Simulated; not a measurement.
# Co2Ru: a trial structure relaxed, part 2 of 4

The task: take a trial cell of Co2Ru to zero force and stress.

DFT PBE, scalar-relativistic, plane waves, PAW. Earlier steps stand in the parts before.

### Step 3. Rough relaxation on the coarse mesh

Input file input.yaml:

```yaml
crystal:
  lattice:
    - [4.35252021, 0.0, 0.0]
    - [-2.17626011, 3.76939307, 0.0]
    - [0.0, 0.0, 4.18079256]
  atoms:
    - { symbol: Co, position: [0.0, 0.0, 0.0], spin: -3.0 }
    - { symbol: Co, position: [0.33333333, 0.0, 0.5], spin: 3.0 }
    - { symbol: Co, position: [0.0, 0.33333333, 0.5], spin: -3.0 }
    - { symbol: Co, position: [0.66666667, 0.66666667, 0.5], spin: -3.0 }
    - { symbol: Ru, position: [0.66666667, 0.33333333, 0.0] }
    - { symbol: Ru, position: [0.33333333, 0.66666667, 0.0] }
basis:
  ecutwfc: 420
kpoints:
  mp_grid: { grid: [6, 6, 4] }
hamiltonian:
  xc: pbe
scf:
  occupations: { method: gaussian, width: 0.1 }
  lower_state_search: "off"
output:
  forces: true
  stress: true
  eigenvalues: true
  populations: true
magnetization:
  spin_polarized: true
relax:
  adjacent_minimum: "off"
  f_tol: 0.04
  max_steps: 70
  cell: { stress_tol: 0.4 }
```

Run with:

```console
> dft run input.yaml --threads 4 --pin off --max-ram 8192MiB --backend cpu --events-out ev --progress --plain --runs-dir out
```

The program printed:

```text
Warning: RAYON_NUM_THREADS=4 ignored (pool sized by the plan → 4); use --threads N
Engine: dft, x86_64-unknown-linux-gnu
Pseudopotentials: kind: paw
Pseudopotential: Co, paw, valence charge 17, recommended cutoff 420 eV (normal), Co.paw
Pseudopotential: Ru, paw, valence charge 16, recommended cutoff 420 eV (normal), Ru.paw
Functional definition: PBE
  parameter kappa = 0.804
  parameter beta = 0.06672455060314922
  exchange = pbe_x(kappa = kappa, mu = beta*pi^2/3)
  correlation = pbe_c(beta = beta)
Crystal: 6 atoms, lattice volume = 68.592 Å³
Basis set: ecut = 420 eV, 1327 PW (Γ), exchange–correlation on 60×60×60 points (8 copies of the dense FFT grid, shifted against one another)
Bands: 68, of which v1, the nominal top of the filled ones, is band 50 counted from 1 (49 counted from 0)
Symmetry: 4 space group operations
Space group: Amm2 (ITA 38), of the structure as read, at distance tolerance 4.1e-5 Å
Magnetic group: BNS 38.187 (UNI 285), of the structure as read, at distance tolerance 4.1e-5 Å
k-points: 39 of 144 (time reversal used)
Non-local potential: Co, projectors of the file, l = 0: 3, l = 1: 2, l = 2: 3, l = 3: 1
Non-local potential: Ru, projectors of the file, l = 0: 3, l = 1: 2, l = 2: 2, l = 3: 1
PAW form: soft (Blöchl's): semilocal exchange-correlation on the pseudo side does not see the compensation charge
PAW one-centre angular grid: Co, 590 points (default); XC on 64 Gauss nodes
PAW one-centre angular grid: Ru, 590 points (default); XC on 64 Gauss nodes
Initial density: superposition of atomic densities (chi_scale 0.1, normalization cell)
Starting moments: Σ|m| = 12 μB on 4 of 6 sites
Initial wavefunctions: pseudopotential atomic-orbital guess
Functional: x = pbe(κ = 0.804, μ = 0.2195149727645171), c = pbe(β = 0.06672455060314922)
SCF iter   1: F=—  HF=-32265.006494 eV  |F-HF|=—  |Δ(HF+E_count)|=         —  Δρ=2.31e-1 (↑2.31e-1 ↓1.91e-1)  dr2=6.68e1  dr2_m=1.87e1  M=-3.183 μB ∫|m|=5.493 μB  β_m=0.30  ethr=3.10e-3  ⟨swp⟩=5.5  Hψ=17271  notcnv=0  defer=84
preconditioner: auto → Kerker (q_TF=auto, 2.905 Å⁻¹)  [metal: Δε(μ)=0.018 eV  Ē_g=9.748 eV  σ=0.100 eV  W_gap=0.10  n_scr=26 (ndim 8)  ℏωp=32.3 eV  f_vac=0.000  D(μ)=7.00/eV (n_scr^D=82)]
spin=Collinear: Kerker preconditioning applied to the charge; magnetization (m = ρ↑ − ρ↓) channel mixes plain (no charge-response kernel on spin).
SCF iter   2: F=—  HF=-32261.375885 eV  |F-HF|=—  |Δ(HF+E_count)|=    3.63e0  Δρ=1.60e-1 (↑1.18e-1 ↓1.60e-1)  dr2=2.15e1  dr2_m=5.05e0  M=-3.254 μB ∫|m|=8.583 μB  β_m=0.30  ethr=3.10e-3  ⟨swp⟩=3.0  Hψ=11040  notcnv=0  defer=721
SCF iter   3: F=—  HF=-32260.116005 eV  |F-HF|=—  |Δ(HF+E_count)|=    1.26e0  Δρ=1.86e-1 (↑7.52e-2 ↓1.86e-1)  dr2=1.09e1  dr2_m=1.00e1  M=-4.496 μB ∫|m|=7.385 μB  β_m=0.30  ethr=3.10e-3  ⟨swp⟩=2.3  Hψ=10113  notcnv=0  defer=721
SCF iter   4: F=—  HF=-32259.701212 eV  |F-HF|=—  |Δ(HF+E_count)|=   4.15e-1  Δρ=1.48e-1 (↑1.48e-1 ↓9.41e-2)  dr2=6.16e0  dr2_m=7.95e0  M=-2.984 μB ∫|m|=7.876 μB  β_m=0.30  ethr=3.10e-3  ⟨swp⟩=2.3  Hψ=7755  notcnv=0  defer=747
SCF iter   5: F=—  HF=-32259.429625 eV  |F-HF|=—  |Δ(HF+E_count)|=   2.72e-1  Δρ=1.04e-1 (↑1.02e-1 ↓1.04e-1)  dr2=9.09e-1  dr2_m=6.42e0  M=-3.884 μB ∫|m|=8.133 μB  β_m=0.30  ethr=3.10e-3  ⟨swp⟩=2.0  Hψ=6533  notcnv=0  defer=737
Mixer restart at iter 5: flushing history
spin-set hold released at iteration 5 (the charge has settled, or the pull on large starting moments outlasts its swing): the magnetisation degrees of freedom join the quasi-Newton model from the next iteration; the mixer history was flushed
SCF iter   6: F=—  HF=-32259.955081 eV  |F-HF|=—  |Δ(HF+E_count)|=   5.25e-1  Δρ=1.06e-1 (↑1.06e-1 ↓9.14e-2)  dr2=2.63e0  dr2_m=5.46e0  M=-3.529 μB ∫|m|=7.460 μB  β_m=0.65  ethr=9.09e-4  ⟨swp⟩=2.1  Hψ=6578  notcnv=0  defer=732
SCF iter   7: F=—  HF=-32262.092072 eV  |F-HF|=—  |Δ(HF+E_count)|=    2.14e0  Δρ=2.11e-1 (↑2.11e-1 ↓1.05e-1)  dr2=4.59e1  dr2_m=5.08e0  M=-2.970 μB ∫|m|=6.490 μB  β_m=0.19  ethr=9.09e-4  ⟨swp⟩=3.0  Hψ=10501  notcnv=0  defer=740  recentre
SCF iter   8: F=—  HF=-32260.745939 eV  |F-HF|=—  |Δ(HF+E_count)|=    1.35e0  Δρ=6.32e-2 (↑6.21e-2 ↓6.32e-2)  dr2=5.43e0  dr2_m=1.15e0  M=-3.144 μB ∫|m|=7.023 μB  β_m=0.37  ethr=9.09e-4  ⟨swp⟩=2.8  Hψ=10427  notcnv=0  defer=721
SCF iter   9: F=—  HF=-32260.996719 eV  |F-HF|=—  |Δ(HF+E_count)|=   2.51e-1  Δρ=5.34e-2 (↑2.37e-2 ↓5.34e-2)  dr2=2.96e0  dr2_m=3.23e-1  M=-2.552 μB ∫|m|=4.283 μB  β_m=0.30  ethr=9.09e-4  ⟨swp⟩=2.2  Hψ=7428  notcnv=0  defer=709
SCF iter  10: F=—  HF=-32260.920846 eV  |F-HF|=—  |Δ(HF+E_count)|=   7.59e-2  Δρ=2.49e-2 (↑2.49e-2 ↓1.11e-2)  dr2=6.82e-1  dr2_m=5.74e-2  M=-2.171 μB ∫|m|=4.253 μB  β_m=0.28  ethr=9.09e-4  ⟨swp⟩=2.0  Hψ=6160  notcnv=0  defer=704
SCF iter  11: F=—  HF=-32260.904400 eV  |F-HF|=—  |Δ(HF+E_count)|=   1.64e-2  Δρ=1.39e-2 (↑1.10e-2 ↓1.39e-2)  dr2=8.08e-2  dr2_m=8.52e-2  M=-2.299 μB ∫|m|=4.089 μB  β_m=0.64  ethr=6.82e-4  ⟨swp⟩=2.0  Hψ=5605  notcnv=0  defer=700
SCF iter  12: F=—  HF=-32260.934103 eV  |F-HF|=—  |Δ(HF+E_count)|=   2.97e-2  Δρ=1.83e-2 (↑1.38e-2 ↓1.83e-2)  dr2=3.87e-1  dr2_m=5.98e-2  M=-2.441 μB ∫|m|=3.689 μB  β_m=0.82  ethr=8.08e-5  ⟨swp⟩=2.0  Hψ=7656  notcnv=0  defer=700  recentre
SCF iter  13: F=—  HF=-32260.943430 eV  |F-HF|=—  |Δ(HF+E_count)|=   9.33e-3  Δρ=1.60e-2 (↑1.60e-2 ↓9.46e-3)  dr2=1.83e-1  dr2_m=5.63e-2  M=-2.546 μB ∫|m|=3.437 μB  β_m=0.34  ethr=8.08e-5  ⟨swp⟩=2.0  Hψ=6726  notcnv=0  defer=700
SCF iter  14: F=—  HF=-32260.957479 eV  |F-HF|=—  |Δ(HF+E_count)|=   1.40e-2  Δρ=1.15e-2 (↑8.27e-3 ↓1.15e-2)  dr2=1.59e-2  dr2_m=5.80e-2  M=-2.959 μB ∫|m|=3.308 μB  β_m=0.92  ethr=8.08e-5  ⟨swp⟩=2.0  Hψ=6956  notcnv=0  defer=698
SCF iter  15: F=—  HF=-32260.967236 eV  |F-HF|=—  |Δ(HF+E_count)|=   9.76e-3  Δρ=1.70e-2 (↑1.03e-2 ↓1.70e-2)  dr2=1.85e-1  dr2_m=7.20e-2  M=-3.026 μB ∫|m|=3.394 μB  β_m=0.48  ethr=1.59e-5  ⟨swp⟩=2.1  Hψ=7595  notcnv=0  defer=697  recentre
SCF iter  16: F=—  HF=-32260.996357 eV  |F-HF|=—  |Δ(HF+E_count)|=   2.91e-2  Δρ=1.58e-2 (↑6.11e-3 ↓1.58e-2)  dr2=8.63e-2  dr2_m=7.14e-2  M=-3.531 μB ∫|m|=3.961 μB  β_m=0.40  ethr=1.59e-5  ⟨swp⟩=2.0  Hψ=8890  notcnv=0  defer=697
SCF iter  17: F=—  HF=-32261.041934 eV  |F-HF|=—  |Δ(HF+E_count)|=   4.56e-2  Δρ=1.33e-2 (↑1.33e-2 ↓9.81e-3)  dr2=5.18e-2  dr2_m=7.11e-2  M=-4.261 μB ∫|m|=4.746 μB  β_m=0.85  ethr=1.59e-5  ⟨swp⟩=2.0  Hψ=8467  notcnv=0  defer=697
SCF iter  18: F=—  HF=-32261.055446 eV  |F-HF|=—  |Δ(HF+E_count)|=   1.35e-2  Δρ=1.46e-2 (↑1.46e-2 ↓1.20e-2)  dr2=2.06e-1  dr2_m=5.54e-2  M=-4.413 μB ∫|m|=4.902 μB  β_m=0.06  ethr=1.59e-5  ⟨swp⟩=1.9  Hψ=6502  notcnv=0  defer=697
SCF iter  19: F=—  HF=-32261.078699 eV  |F-HF|=—  |Δ(HF+E_count)|=   2.33e-2  Δρ=7.02e-3 (↑5.62e-3 ↓7.02e-3)  dr2=4.77e-2  dr2_m=6.99e-3  M=-4.955 μB ∫|m|=5.504 μB  β_m=0.07  ethr=1.59e-5  ⟨swp⟩=2.0  Hψ=8751  notcnv=0  defer=697
SCF iter  20: F=—  HF=-32261.085492 eV  |F-HF|=—  |Δ(HF+E_count)|=   6.79e-3  Δρ=1.23e-2 (↑1.23e-2 ↓1.11e-2)  dr2=3.26e-1  dr2_m=1.39e-2  M=-5.322 μB ∫|m|=5.904 μB  β_m=0.09  ethr=1.59e-5  ⟨swp⟩=2.0  Hψ=7960  notcnv=0  defer=711  recentre
SCF iter  21: F=—  HF=-32261.074312 eV  |F-HF|=—  |Δ(HF+E_count)|=   1.12e-2  Δρ=1.45e-2 (↑8.82e-3 ↓1.45e-2)  dr2=3.14e-1  dr2_m=2.67e-2  M=-5.474 μB ∫|m|=6.079 μB  β_m=0.27  ethr=1.59e-5  ⟨swp⟩=1.8  Hψ=5892  notcnv=0  defer=715
SCF iter  22: F=—  HF=-32261.078268 eV  |F-HF|=—  |Δ(HF+E_count)|=   3.96e-3  Δρ=5.42e-3 (↑5.42e-3 ↓2.57e-3)  dr2=3.60e-2  dr2_m=4.16e-3  M=-5.079 μB ∫|m|=5.644 μB  β_m=0.64  ethr=1.59e-5  ⟨swp⟩=2.0  Hψ=7851  notcnv=0  defer=715
SCF iter  23: F=—  HF=-32261.077300 eV  |F-HF|=—  |Δ(HF+E_count)|=   9.68e-4  Δρ=8.05e-3 (↑7.45e-3 ↓8.05e-3)  dr2=1.17e-1  dr2_m=7.55e-3  M=-5.280 μB ∫|m|=5.874 μB  β_m=0.47  ethr=1.59e-5  ⟨swp⟩=2.1  Hψ=7003  notcnv=0  defer=719  recentre
SCF iter  24: F=—  HF=-32261.073792 eV  |F-HF|=—  |Δ(HF+E_count)|=   3.51e-3  Δρ=7.41e-3 (↑3.94e-3 ↓7.41e-3)  dr2=4.39e-2  dr2_m=1.37e-2  M=-5.331 μB ∫|m|=5.925 μB  β_m=0.42  ethr=1.59e-5  ⟨swp⟩=1.9  Hψ=5786  notcnv=0  defer=719
SCF iter  25: F=—  HF=-32261.077494 eV  |F-HF|=—  |Δ(HF+E_count)|=   3.70e-3  Δρ=2.76e-3 (↑2.76e-3 ↓1.25e-3)  dr2=2.94e-3  dr2_m=2.02e-3  M=-5.138 μB ∫|m|=5.712 μB  β_m=0.66  ethr=1.59e-5  ⟨swp⟩=2.1  Hψ=6040  notcnv=0  defer=719
SCF iter  26: F=—  HF=-32261.077840 eV  |F-HF|=—  |Δ(HF+E_count)|=   3.47e-4  Δρ=1.32e-3 (↑1.32e-3 ↓4.93e-4)  dr2=1.44e-3  dr2_m=2.34e-4  M=-5.062 μB ∫|m|=5.626 μB  β_m=0.83  ethr=2.94e-6  ⟨swp⟩=1.9  Hψ=5967  notcnv=0  defer=718
SCF iter  27: F=—  HF=-32261.077921 eV  |F-HF|=—  |Δ(HF+E_count)|=   8.03e-5  Δρ=1.56e-3 (↑1.56e-3 ↓6.58e-4)  dr2=2.63e-3  dr2_m=1.87e-4  M=-5.062 μB ∫|m|=5.629 μB  β_m=0.79  ethr=1.44e-6  ⟨swp⟩=1.1  Hψ=4635  notcnv=0  defer=718
SCF iter  28: F=—  HF=-32261.077842 eV  |F-HF|=—  |Δ(HF+E_count)|=   7.90e-5  Δρ=5.64e-4 (↑5.64e-4 ↓4.08e-4)  dr2=4.84e-4  dr2_m=2.30e-5  M=-5.069 μB ∫|m|=5.637 μB  β_m=0.77  ethr=1.44e-6  ⟨swp⟩=1.3  Hψ=4657  notcnv=0  defer=718
SCF iter  29: F=—  HF=-32261.077843 eV  |F-HF|=—  |Δ(HF+E_count)|=   1.38e-6  Δρ=4.24e-4 (↑4.24e-4 ↓1.52e-4)  dr2=1.77e-4  dr2_m=1.53e-5  M=-5.076 μB ∫|m|=5.645 μB  β_m=0.86  ethr=4.84e-7  ⟨swp⟩=1.5  Hψ=5039  notcnv=0  defer=718
SCF iter  30: F=—  HF=-32261.077850 eV  |F-HF|=—  |Δ(HF+E_count)|=   6.95e-6  Δρ=2.11e-4 (↑2.11e-4 ↓6.46e-5)  dr2=4.43e-5  dr2_m=4.49e-6  M=-5.075 μB ∫|m|=5.644 μB  β_m=0.84  ethr=1.77e-7  ⟨swp⟩=1.1  Hψ=4579  notcnv=0  defer=718
SCF iter  31: F=—  HF=-32261.077846 eV  |F-HF|=—  |Δ(HF+E_count)|=   3.67e-6  Δρ=2.11e-4 (↑2.11e-4 ↓8.67e-5)  dr2=5.04e-5  dr2_m=2.55e-6  M=-5.075 μB ∫|m|=5.645 μB  β_m=0.84  ethr=4.43e-8  ⟨swp⟩=1.2  Hψ=4807  notcnv=0  defer=716
SCF iter  32: F=—  HF=-32261.077845 eV  |F-HF|=—  |Δ(HF+E_count)|=   1.61e-6  Δρ=6.61e-5 (↑6.61e-5 ↓2.29e-5)  dr2=5.06e-6  dr2_m=3.79e-7  M=-5.076 μB ∫|m|=5.645 μB  β_m=0.72  ethr=4.43e-8  ⟨swp⟩=1.0  Hψ=4555  notcnv=0  defer=716
SCF iter  33: F=—  HF=-32261.077845 eV  |F-HF|=—  |Δ(HF+E_count)|=   1.13e-7  Δρ=4.42e-5 (↑4.42e-5 ↓1.75e-5)  dr2=2.19e-6  dr2_m=1.34e-7  M=-5.076 μB ∫|m|=5.645 μB  β_m=0.80  ethr=5.06e-9  ⟨swp⟩=1.0  Hψ=4568  notcnv=0  defer=716
SCF iter  34: F=—  HF=-32261.077845 eV  |F-HF|=—  |Δ(HF+E_count)|=   6.72e-8  Δρ=1.60e-5 (↑1.60e-5 ↓7.21e-6)  dr2=3.01e-7  dr2_m=1.54e-8  M=-5.076 μB ∫|m|=5.645 μB  β_m=0.87  ethr=2.19e-9  ⟨swp⟩=1.0  Hψ=4546  notcnv=0  defer=716
SCF iter  35: F=-32261.077845 eV  HF=-32261.077845 eV  |F-HF|=7.23e-8  |Δ(HF+E_count)|=   7.82e-9  Δρ=8.92e-6 (↑8.92e-6 ↓2.92e-6)  dr2=8.11e-8  dr2_m=5.96e-9  M=-5.076 μB ∫|m|=5.645 μB  ethr=1.00e-10  ⟨swp⟩=8.3  Hψ=23222  notcnv=0
SCF 1 converged in 35 iterations: F = -32261.077845 eV  dr2 = 8.11e-8
relax step   1: F+E_penalty+E_count = -32261.07784459 eV  Δ(F+E_penalty+E_count) = +0.000e0 eV  max|allowed force component| = 4.280e-1 eV/Å  Δτ_max = 0.0000 Å  P = +10.543 GPa  Ω = 68.592 Å³  (35 SCF iters, dr2 threshold 1.00e-7 eV, accepted)
[... from here on, the SCF cycles and remarks between the steps are left out ...]
relax step   2: F+E_penalty+E_count = -32261.25275992 eV  Δ(F+E_penalty+E_count) = -1.749e-1 eV  max|allowed force component| = 2.794e-1 eV/Å  Δτ_max = 0.0124 Å  P = +1.883 GPa  Ω = 70.754 Å³  energy of the carried Pulay correction = -1.909e-3 eV  (18 SCF iters, dr2 threshold 6.00e-7 eV, accepted)
relax step   3: F+E_penalty+E_count = -32261.27861584 eV  Δ(F+E_penalty+E_count) = -2.586e-2 eV  max|allowed force component| = 1.474e-1 eV/Å  Δτ_max = 0.0151 Å  P = -0.282 GPa  Ω = 71.277 Å³  energy of the carried Pulay correction = -2.361e-3 eV  (14 SCF iters, dr2 threshold 6.00e-7 eV, accepted)
relax step   4: F+E_penalty+E_count = -32261.28304193 eV  Δ(F+E_penalty+E_count) = -4.426e-3 eV  max|allowed force component| = 2.446e-2 eV/Å  Δτ_max = 0.0180 Å  P = +0.320 GPa  Ω = 71.021 Å³  energy of the carried Pulay correction = -2.141e-3 eV  (12 SCF iters, dr2 threshold 6.00e-7 eV, accepted)
relax step   5: F+E_penalty+E_count = -32261.28640343 eV  Δ(F+E_penalty+E_count) = -3.361e-3 eV  max|allowed force component| = 2.490e-2 eV/Å  Δτ_max = 0.0000 Å  P = +0.421 GPa  Ω = 71.021 Å³  stress off target by 4.27e-1 GPa  SCF on the basis re-selected at this cell (its energy is not comparable with the rows above)  (10 SCF iters)
relax step   6: F+E_penalty+E_count = -32261.28654574 eV  Δ(F+E_penalty+E_count) = -1.423e-4 eV  max|allowed force component| = 3.327e-3 eV/Å  Δτ_max = 0.0022 Å  P = -0.039 GPa  Ω = 71.170 Å³  energy of the carried Pulay correction = -1.261e-4 eV  (10 SCF iters, dr2 threshold 4.57e-7 eV, accepted)
relax step   7: F+E_penalty+E_count = -32261.28668879 eV  Δ(F+E_penalty+E_count) = -1.430e-4 eV  max|allowed force component| = 3.412e-3 eV/Å  Δτ_max = 0.0000 Å  P = -0.040 GPa  Ω = 71.170 Å³  stress off target by 7.25e-2 GPa  SCF on the basis re-selected at this cell (its energy is not comparable with the rows above)  (5 SCF iters)
basis re-selected at this cell: Δ(F+E_penalty+E_count) = -1.430e-4 eV, ΔP = -0.002 GPa vs the last step (what re-selecting the basis moved, of the pressure what is left beyond the Pulay correction that the steps carried, after the strain that the cell walked since its last selection, with what the two solves' SCF thresholds leave and, on support functions, any second-order correction that the steps lacked; it is no measure of the basis error at this ecutwfc). This SCF's stress stands 7.25e-2 GPa from its target on what of the cell is left free (relax.cell.stress_tol is 4.00e-1 GPa) and its largest allowed force component is 3.41e-3 eV/Å (relax.f_tol is 4.00e-2 eV/Å): within both
SCF converged after 5 iterations
Magnetization: -5.3746 μB (47.3127 up, 52.6873 down)
Absolute magnetization: 5.9948 μB (∫|ρ↑−ρ↓|, with the PAW one-centre terms)
Spin contamination: 0.2375 ħ² per cell (⟨S²⟩ above its minimum at these occupations)
Per-site moments (μB) at R_I (Å): [(-1.4060686732563201, 1.035514371007088), (-1.3762651361647482, 1.034186161362542), (-1.3762626180559745, 1.034186161362542), (-1.3762626180559752, 1.034186161362542), (-0.0474131079868251, 1.0517519783141998), (-0.047413107986824875, 1.0517519783141998)]
Free energy (F): -32261.286689 eV
Harris-Foulkes:  -32261.286689 eV  (|F-HF|=1.10e-9)
Internal energy: -32261.246353 eV  (E = F + TS)
E sigma→0 (E₀):  -32261.266521 eV
Entropy (-TS):   -0.040336 eV (-6.723 meV/atom)
Fermi energy:    20.347371 eV
--- Per-component energies (eV) ---
  E_band       = -1071.060732
  E_kinetic    = 2842.471402
  E_local      = -14111.413878  (includes V_loc(G=0)·N_el)
  E_nonlocal   = 2502.511811
  E_hartree    = 5695.319164
  E_xc         = -1016.998077
  E_vxc        = -1299.053779  (∫ρ·V_xc dr)
  E_paw        = -12981.139582  (= ΣΔE_a)
  E_vpaw       = -2396.216013  (= ΣTr[D̂ρ^β])
  E_aug_tail   = -0.000048  (compensation charges beyond the density's cutoff)
  E_ewald      = -15191.997144
  E_smearing   = -0.040336  (= −TS)
  E_closure    = 0.000000  (closes the sum)
  Σ components = -32261.286689   (vs F -32261.286689, Δ=0.00e0)
--- Forces (eV/Å), atoms counted from 1 ---
  atom   1  Co     0.00000840     0.00000000    -0.00000000
  atom   2  Co     0.00341180     0.00000000    -0.00000000
  atom   3  Co    -0.00170613     0.00295882     0.00000000
  atom   4  Co    -0.00170613    -0.00295882    -0.00000000
  atom   5  Ru    -0.00000375    -0.00000973    -0.00000000
  atom   6  Ru    -0.00000375     0.00000973    -0.00000000
  max |Σ_I F_I| component: 4.31e-7 eV/Å
--- Stress (GPa, compression-positive) ---
       -0.024252       0.000000      -0.000000
        0.000000      -0.024573      -0.000000
       -0.000000      -0.000000      -0.072450
  P = ⅓ Tr σ = -0.0404 GPa (-0.404 kbar)
--- Band table (eV; the first three rows and the last of 78) ---
  k-point 0 ↑: bands = ["-73.8873", "-73.8579", "-73.8579", "-73.8032", "-52.6135", "-52.4757", "-37.3054", "-37.2467", "-37.2467", "-37.1937", "-37.1937", "-37.1768", "-37.1631", "-37.1454", "-37.1454", "-37.0320", "-37.0320", "-36.9996", "-22.8167", "-22.8167", "-22.6036", "-22.4799", "-22.2928", "-22.2928", "11.7401", "15.0219", "16.1243", "16.1243", "16.4143", "16.4143", "16.6950", "17.3453", "17.3453", "17.3867", "17.8796", "17.8796", "18.7054", "18.7055", "18.7358", "19.0178", "19.0610", "19.5038", "19.5038", "19.7244", "19.7244", "19.8121", "19.8121", "20.7881", "21.0441", "21.0441", "21.0845", "21.2637", "21.2637", "21.3730", "21.3730", "21.4720", "25.6188", "25.6796", "25.6796", "26.9534", "26.9535", "27.5130", "28.7366", "33.5974", "33.6413", "33.6413", "33.8625", "33.8625"]
[... 3 lines left out ...]
--- Relaxed structure (5 steps of the walk, 5 accepted, 2 SCFs on fresh bases) ---
  F+E_penalty+E_count = -32261.28668879 eV   max|allowed force component| = 3.412e-3 eV/Å   (the final SCF, on the basis selected at the relaxed cell)
  cell:  # Å, volume = 71.1701 Å³
    - [4.475956234151541, 2.968618594979771e-9, -1.524145077234926e-27]
    - [-2.237978119646673, 3.87629652773305, -1.990425562420204e-18]
    - [1.9409431746574781e-31, -2.2076647967589837e-18, 4.101991185756077]
  atoms:
    - { symbol: Co, position: [-1.867639835892696e-7, -3.8575791854441887e-20, 2.2705026395830532e-32] }
    - { symbol: Co, position: [0.3233913022564478, -3.8575708779490184e-20, 0.5] }
    - { symbol: Co, position: [-5.164446897767131e-9, 0.32339106325083405, 0.5] }
    - { symbol: Co, position: [0.6766089315847191, 0.6766089367491659, 0.5] }
    - { symbol: Ru, position: [0.6666667163813008, 0.33333347467533814, -7.240816627029111e-24] }
    - { symbol: Ru, position: [0.3333332417059626, 0.6666665253246615, 7.240816613355008e-24] }
--- Löwdin populations: 6 sites ---
  site symbol       q [e]    m [muB]
     0     Co     16.6868    -1.4063
     1     Co     16.6654    -1.3458
     2     Co     16.6654    -1.3458
     3     Co     16.6654    -1.3458
     4     Ru     16.1567    -0.0536
     5     Ru     16.1567    -0.0536
  spilling = 0.010037 (of n_electrons = 100.000000)
```

Wall time 3.4 min (4 threads of Intel Xeon at 2.50GHz (Skylake/Cascade Lake), shared host); peak memory 0.66 GiB.

Relaxation path:

```
step  energy from step 1 (eV/cell)  largest force component (eV/Å)  pressure (GPa)  volume (Å³)
   1                        0.0000                          0.4280           10.54        68.59
   2                       -0.1749                          0.2794            1.88        70.75
   3                       -0.2008                          0.1474           -0.28        71.28
   4                       -0.2052                          0.0245            0.32        71.02
   5                       -0.2086                          0.0249            0.42        71.02
   6                       -0.2087                          0.0033           -0.04        71.17
   7                       -0.2088                          0.0034           -0.04        71.17
```

Step 1 is the start. Steps 5, 7 each repeat the geometry before them on a plane-wave basis chosen anew, so the energy can jump there without any move.

|  | before | after | change |
| --- | --- | --- | --- |
| a (Å) | 4.353 | 4.476 | +2.8 % |
| b (Å) | 4.353 | 4.476 | +2.8 % |
| c (Å) | 4.181 | 4.102 | -1.9 % |
| volume (Å³/atom) | 11.43 | 11.86 | +3.8 % |
| shortest distance (Å) | 2.513 | 2.507 | -0.2 % |
| space group (0.01 Å) | P-62m | P-62m | same |

By site:

```csv
atom,moment in the atom's sphere (μB),Löwdin electrons
Co1,-1.41,16.69
Co2,-1.38,16.67
Co3,-1.38,16.67
Co4,-1.38,16.67
Ru5,-0.05,16.16
Ru6,-0.05,16.16
```

The Löwdin counts miss 1.00 of the 100 electrons, which the atomic orbitals do not span, so they are no charges.

(Part 2 of 4 ends here.)
